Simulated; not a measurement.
# H10O3Si4: molecular dynamics, part 2 of 2

Purpose: to follow the molecule's vibrations and see whether its bonds hold. The start is relaxed first. Runs: 150 steps of 0.5 fs at constant energy, with velocities drawn for 700 K; 40 steps of 3 fs under a Langevin thermostat at 1500 K. SMILES of the start: [SiH3]O[SiH](O[SiH3])O[SiH3].

RKS PBE0-D4/STO-3G.

## (6) The trajectory

The trajectory, every 6 steps (energies from step 0):

```csv
time (fs),T (K),potential energy change (meV/atom),total energy change (meV/atom)
0.0,700,0.0,0.00
3.0,437,30.3,0.30
6.0,331,42.3,0.11
9.0,160,61.9,0.34
12.0,466,26.7,0.06
15.0,466,26.9,0.26
18.0,489,24.1,0.07
21.0,250,51.6,0.31
24.0,389,35.6,0.13
27.0,418,32.4,0.25
30.0,530,19.5,0.05
33.0,312,44.5,0.26
36.0,247,51.9,0.19
39.0,214,55.7,0.25
42.0,389,35.6,0.11
45.0,433,30.6,0.19
48.0,418,32.4,0.19
51.0,333,42.0,0.16
54.0,274,48.8,0.20
57.0,356,39.4,0.18
60.0,412,33.1,0.21
63.0,443,29.4,0.08
66.0,265,49.9,0.24
69.0,290,46.9,0.17
72.0,313,44.4,0.24
75.0,453,28.2,0.06
```

time (fs), T (K) and a bar:
```
      0.0        700 ##############################
      3.5        410 ############
      6.5        291 #####
     10.0        227 #
     13.0        520 ###################
     16.5        482 #################
     19.5        374 ##########
     23.0        301 #####
     26.0        445 ##############
     29.5        514 ##################
     32.5        365 #########
     36.0        247 ##
     39.0        214 
     42.5        434 ##############
     45.5        412 ############
     49.0        440 ##############
     52.0        246 ##
     55.5        357 #########
     58.5        346 ########
     62.0        492 #################
     65.0        275 ####
     68.5        301 #####
     71.5        286 ####
     75.0        453 ###############
```

## (7) Snapshots as a file

Extended XYZ, with forces in eV/Å:

```xyz
17
time_fs=12.5 T=503 dE=0.3820
Si   -0.064   -0.129    0.570    0.011   -1.891    2.217
H     0.286   -0.005    1.967   -0.268    0.248    0.185
O     1.276    0.095   -0.276    2.282    0.092   -1.555
Si    1.885   -1.002   -1.417   -0.525    0.896   -0.284
H     0.907   -1.138   -2.474   -0.078   -0.369    0.012
H     2.974   -0.293   -2.043    0.279   -0.102    0.144
H     2.341   -2.300   -0.962   -0.114    0.108    0.189
O    -1.252    0.921    0.247   -0.883    0.593    0.135
Si   -1.689    1.157   -1.354   -0.057    0.416    0.067
H    -1.896   -0.067   -2.107   -0.021    0.093    0.031
H    -2.901    1.906   -1.185   -0.320    0.139   -0.518
H    -0.650    1.954   -1.967   -0.113    0.024   -0.359
O    -0.461   -1.718    0.213   -0.649   -0.634    0.412
Si   -1.756   -2.498    1.027    0.606    0.362   -0.658
H    -1.667   -2.586    2.474    0.104    0.307   -0.087
H    -2.984   -1.817    0.649   -0.045   -0.253    0.180
H    -1.720   -3.857    0.545   -0.210   -0.030   -0.109
17
time_fs=25.0 T=446 dE=0.4937
Si   -0.094   -0.192    0.607    1.613    1.119   -1.429
H     0.087    0.130    2.006    0.383   -0.400    0.108
O     1.358    0.070   -0.347   -2.806    1.320    2.765
Si    1.954   -0.963   -1.461    0.460   -1.990   -0.332
H     1.033   -1.307   -2.528    0.152    0.352   -0.239
H     3.193   -0.345   -1.847    0.037    0.129   -0.554
H     2.321   -2.248   -0.884   -0.025    0.095   -0.008
O    -1.290    0.953    0.254    0.425   -0.440    0.337
Si   -1.699    1.195   -1.352   -0.071   -0.368   -1.616
H    -1.716   -0.029   -2.137    0.119   -0.028    0.238
H    -3.003    1.742   -1.518   -0.568    0.224    0.468
H    -0.848    2.098   -2.083    0.406    0.141    0.198
O    -0.538   -1.753    0.230    0.717    0.499   -0.590
Si   -1.762   -2.499    1.058   -1.444   -0.161    0.803
H    -1.534   -2.409    2.497    0.076   -0.344   -0.235
H    -3.083   -1.926    0.856    0.235    0.251   -0.102
H    -1.887   -3.826    0.528    0.290   -0.398    0.185
17
time_fs=37.5 T=268 dE=0.8389
Si   -0.060   -0.218    0.602   -2.257    0.366    0.151
H     0.247   -0.145    2.019   -0.129    0.249    0.021
O     1.278    0.132   -0.259    2.881   -1.192   -3.386
Si    2.037   -0.981   -1.515   -1.932    1.621    2.287
H     1.275   -1.171   -2.738   -0.426   -0.192    0.440
H     3.226   -0.391   -2.057    0.432    0.309    0.484
H     2.309   -2.217   -0.805    0.091   -0.035   -0.380
O    -1.303    0.958    0.279    0.568   -0.541   -0.508
Si   -1.723    1.232   -1.406    1.630   -1.305    2.267
H    -1.469   -0.038   -2.059   -0.305    0.224   -0.518
H    -3.096    1.598   -1.399   -0.564    0.254   -0.281
H    -0.845    2.241   -1.942   -0.137    0.219   -0.319
O    -0.576   -1.765    0.204   -0.310   -0.364   -0.298
Si   -1.811   -2.516    1.109    1.282    0.815    0.557
H    -1.354   -2.535    2.498   -0.508    0.232   -0.093
H    -3.073   -1.797    0.959    0.088   -0.421    0.081
H    -1.820   -3.904    0.762   -0.403   -0.240   -0.503
17
time_fs=50.0 T=415 dE=0.5541
Si   -0.090   -0.222    0.581    1.900   -0.820   -1.670
H     0.272   -0.160    1.982   -0.147    0.250    0.086
O     1.351    0.103   -0.377   -2.333    0.274    2.190
Si    2.051   -0.930   -1.470   -0.473   -1.116   -0.338
H     1.132   -1.124   -2.586    0.418    0.198   -0.159
H     3.281   -0.259   -1.754    0.295    0.146   -0.553
H     2.403   -2.286   -1.061   -0.133    0.278    0.282
O    -1.271    0.920    0.258   -0.096    0.121   -0.758
Si   -1.703    1.229   -1.382    0.326    0.049   -0.084
H    -1.514    0.221   -2.409    0.268   -0.318    0.466
H    -3.087    1.525   -1.427   -0.825    0.049    0.322
H    -1.083    2.410   -1.923    0.412    0.168    0.251
O    -0.629   -1.793    0.155   -0.152    0.331    0.683
Si   -1.816   -2.521    1.171   -0.707    0.845   -0.189
H    -1.577   -2.511    2.616    0.417   -0.124   -0.469
H    -3.139   -1.905    1.057    0.472    0.205   -0.115
H    -2.050   -3.830    0.648    0.356   -0.536    0.054
17
time_fs=62.5 T=476 dE=0.4344
Si   -0.061   -0.257    0.503   -1.870   -0.122    1.162
H     0.136    0.055    1.899    0.408   -0.505    0.317
O     1.274    0.091   -0.354    0.953   -0.014   -0.347
Si    2.060   -0.901   -1.442   -0.404   -0.336   -0.849
H     1.285   -0.972   -2.680    0.044   -0.292    0.340
H     3.251   -0.216   -1.820    0.576    0.174    0.102
H     2.387   -2.243   -0.963   -0.171    0.336   -0.017
O    -1.232    0.877    0.187    0.359   -0.466    0.962
Si   -1.694    1.240   -1.353    0.363    0.040   -0.544
H    -1.317    0.223   -2.326   -0.125    0.267   -0.038
H    -3.102    1.358   -1.247   -0.870    0.180   -0.449
H    -1.085    2.512   -1.649   -0.065    0.178   -0.521
O    -0.689   -1.797    0.157    0.763    0.313    0.097
Si   -1.828   -2.510    1.202    0.534    1.030    0.082
H    -1.353   -2.560    2.597   -0.350    0.142   -0.516
H    -3.068   -1.735    1.069    0.192   -0.510    0.318
H    -1.939   -3.850    0.721   -0.335   -0.415   -0.097
17
time_fs=75.0 T=453 dE=0.4801
Si   -0.097   -0.309    0.493    1.664    0.058    1.002
H     0.295   -0.287    1.884   -0.271    0.326    0.264
O     1.264    0.104   -0.343    0.544   -0.044   -1.059
Si    2.079   -0.878   -1.455   -0.994   -0.818    0.811
H     1.360   -1.138   -2.708    0.180    0.199    0.402
H     3.341   -0.277   -1.726    0.437    0.311   -0.177
H     2.279   -2.148   -0.760    0.167    0.079   -0.476
O    -1.192    0.825    0.175   -1.617    1.575    0.196
Si   -1.703    1.272   -1.350    1.154   -0.505   -0.786
H    -1.179    0.334   -2.334   -0.166    0.065    0.056
H    -3.113    1.282   -1.477   -0.850   -0.034    0.224
H    -1.219    2.563   -1.765    0.085    0.256    0.247
O    -0.701   -1.788    0.164   -0.537   -1.397   -0.935
Si   -1.816   -2.482    1.210   -0.155    0.509    1.534
H    -1.243   -2.471    2.571   -0.285   -0.038   -0.572
H    -3.124   -1.811    1.330    0.629   -0.110   -0.348
H    -2.058   -3.841    0.855    0.016   -0.434   -0.383
```

On run 1: The temperature starts at 700 K and averages 350 K in the second half, where it ranges from 203 to 492 K. About half is expected from a start at a minimum: kinetic energy passes into potential energy until both shares match. The total energy strays from its start by at most 0.34 meV/atom, 0.8 % of the mean kinetic energy, which is good for a step of 0.5 fs. No bond forms or breaks.

## (8) Run 2

40 steps of 3 fs under a Langevin thermostat at 1500 K, from the relaxed start.

File input.yaml:

```yaml
crystal:
  periodic: [false, false, false]
  atoms:
    - { symbol: Si, position_ang: [-0.035255, -0.140613, 0.629185] }
    - { symbol: H, position_ang: [0.215594, 0.055487, 2.043054] }
    - { symbol: O, position_ang: [1.337437, 0.161157, -0.281452] }
    - { symbol: Si, position_ang: [1.807799, -1.019749, -1.405009] }
    - { symbol: H, position_ang: [0.779653, -1.313214, -2.38236] }
    - { symbol: H, position_ang: [2.940011, -0.449137, -2.097251] }
    - { symbol: H, position_ang: [2.230093, -2.257295, -0.783482] }
    - { symbol: O, position_ang: [-1.272927, 0.925548, 0.257278] }
    - { symbol: Si, position_ang: [-1.695444, 1.151571, -1.369848] }
    - { symbol: H, position_ang: [-2.055356, -0.095957, -2.015119] }
    - { symbol: H, position_ang: [-2.839076, 2.032909, -1.376841] }
    - { symbol: H, position_ang: [-0.626309, 1.758147, -2.136922] }
    - { symbol: O, position_ang: [-0.422724, -1.723355, 0.221359] }
    - { symbol: Si, position_ang: [-1.73211, -2.491302, 0.967447] }
    - { symbol: H, position_ang: [-1.619898, -2.458364, 2.412269] }
    - { symbol: H, position_ang: [-2.99324, -1.87768, 0.602328] }
    - { symbol: H, position_ang: [-1.725848, -3.862853, 0.516363] }
basis:
  gaussian: { orbitals: STO-3G }
hamiltonian:
  xc: pbe0
  dispersion: d4
md:
  timestep: 3.0
  n_steps: 40
  ensemble: nvt_langevin
  temperature: 1500.0
  initial_velocities: maxwell_boltzmann
  seed: 644323
  friction: 0.01
```

On the command line:

```sh
$ dft run input.yaml --threads 1 --pin off --max-ram 2048MiB --backend cpu --events-out ev --progress --plain --runs-dir out
```

Standard output, cut to the lines that bear on the results:

```text
Warning: RAYON_NUM_THREADS=1 ignored (pool sized by the plan → 1); use --threads N
[...]
Functional definition: PBE0
[...]
833 factors; integrals over basis functions are off by at most 1.2e-5 eV
[...]
mean field -37348.25360097 eV, -1372.5230042803 hartree, gradient 2.3e-5 eV, S^2 0.000000; 0 other end points of the search recorded, 0 dependent functions left out
[...]
reference -37348.25362243 eV, -1372.5230050687 hartree; 45, 45 occupied and 16, 16 virtual orbitals, 833 factors
md step     0: t =     0.00 fs  T =  1411.8 K  F+E_penalty+E_count = -37348.72170035 eV  E_kin = 3.102240 eV  (23 SCF iters)
[...]
md step    10: t =    30.00 fs  T =  1119.4 K  F+E_penalty+E_count = -37346.21065084 eV  E_kin = 2.459883 eV  (27 SCF iters, 9 dispersion substeps)
[...]
md step    20: t =    60.00 fs  T =  4931.6 K  F+E_penalty+E_count = -37334.64623217 eV  E_kin = 10.836870 eV  (38 SCF iters, 23 dispersion substeps)
[...]
Atom 7 at    -0.901909     0.838670    -0.196682 Å, force     1.217184     0.852551    -0.703640 eV/Å
Atom 8 at    -1.768481     0.815503    -1.780462 Å, force     2.931885    -2.973128     1.838003 eV/Å
Atom 9 at    -1.268599     0.652022    -3.214050 Å, force    -0.095014     0.158036     1.816056 eV/Å
Atom 10 at    -2.489018    -0.242114    -1.198311 Å, force    -1.000668    -2.140315    -1.155731 eV/Å
Atom 11 at    -2.792223     1.682792    -1.686471 Å, force    -1.633811     3.070460    -0.068384 eV/Å
Atom 12 at    -0.689772    -1.735717     0.923781 Å, force     1.119909     0.341466    -1.225309 eV/Å
Atom 13 at    -2.233152    -2.378710     0.733392 Å, force    -0.259850    -0.535289    -0.464407 eV/Å
Atom 14 at     7.838016     1.577825    26.718428 Å, force    -0.000661     0.000116    -0.001233 eV/Å
Atom 15 at   -14.277665     7.769965    -4.470026 Å, force     0.001583    -0.000754     0.000907 eV/Å
Atom 16 at    -1.975394    -3.808539     0.016548 Å, force     0.620255     1.743712     0.859238 eV/Å
Dipole moment:     0.841638    -0.362970    -1.057303 e Å
```

Run time: 4.2 min. Hardware: 1 thread of Arm Neoverse V2, shared host; peak memory 0.2 GiB.

## (9) What the atoms did

The trajectory, every 2 steps (energies from step 0):

```csv
time (fs),T (K),potential energy change (meV/atom)
0.0,1412,0.0
6.0,968,132.9
12.0,1011,99.6
18.0,945,128.5
24.0,904,128.0
30.0,1119,147.7
36.0,1226,139.8
42.0,3123,295.2
48.0,1508,539.6
54.0,1272,554.3
60.0,4932,828.0
66.0,3018,1031.3
72.0,3379,990.6
78.0,3352,786.8
84.0,6282,817.3
90.0,24011,1302.2
96.0,21354,1356.8
102.0,18665,1376.5
108.0,17064,1346.8
114.0,15116,1373.0
120.0,12476,1445.2
```

time (fs), T (K) and a bar:
```
      0.0       1412 #
      6.0        968 
      9.0        704 
     15.0       1038 
     21.0        743 
     27.0       1129 #
     30.0       1119 #
     36.0       1226 #
     42.0       3123 ###
     48.0       1508 #
     51.0       1215 #
     57.0       1622 #
     63.0       3424 ####
     69.0       3340 ###
     72.0       3379 ###
     78.0       3352 ###
     84.0       6282 #######
     90.0      24011 ##############################
     93.0      22355 ############################
     99.0      19701 ########################
    105.0      17829 ######################
    111.0      15965 ####################
    114.0      15116 ###################
    120.0      12476 ###############
```

Bonds that form or break, judged by distance (formed within 1.15 times the sum of covalent radii and held on average over 12 fs, broken when stretched by half; pairs already stretched at the start don't count as bonds):

```csv
time (fs),bond,event
42.0,Si4–H5,breaks
60.0,Si14–H16,breaks
90.0,Si14–H15,breaks
```

On run 2: The temperature runs away to 24011 K: the integration has become unstable, and nothing after that is physical.

## (10) Results

This closing draws on all 2 parts.

| quantity | value |
| --- | --- |
| relaxation of the start | 33 moves, 0.368 eV lower |
| run 1: length | 150 steps of 0.5 fs |
| run 1: temperature, first and last step | 700 and 453 K |
| run 1: temperature, second half | mean 350 K, from 203 to 492 K |
| run 1: potential energy, second half | +40 meV/atom from this run's first step |
| run 1: largest change of the total energy | 0.34 meV/atom |
| run 1: bonds formed or broken | 0 |
| run 2: length | 40 steps of 3 fs |
| run 2: temperature, first and last step | 1412 and 12476 K |
| run 2: temperature, second half | mean 11554 K, from 3018 to 24011 K |
| run 2: potential energy, second half | +1165 meV/atom from this run's first step |
| run 2: bonds formed or broken | 3 |

In words: Mean temperatures of the second halves: 350 K, none that means anything (unstable run). Bonds changed in run 2 (an artefact of the unstable or too long step). Averages from a run of 120 fs with 17 atoms are rough. The nuclei move classically, without zero-point motion, which matters most for hydrogen. The basis is very small, so the numbers are rough.
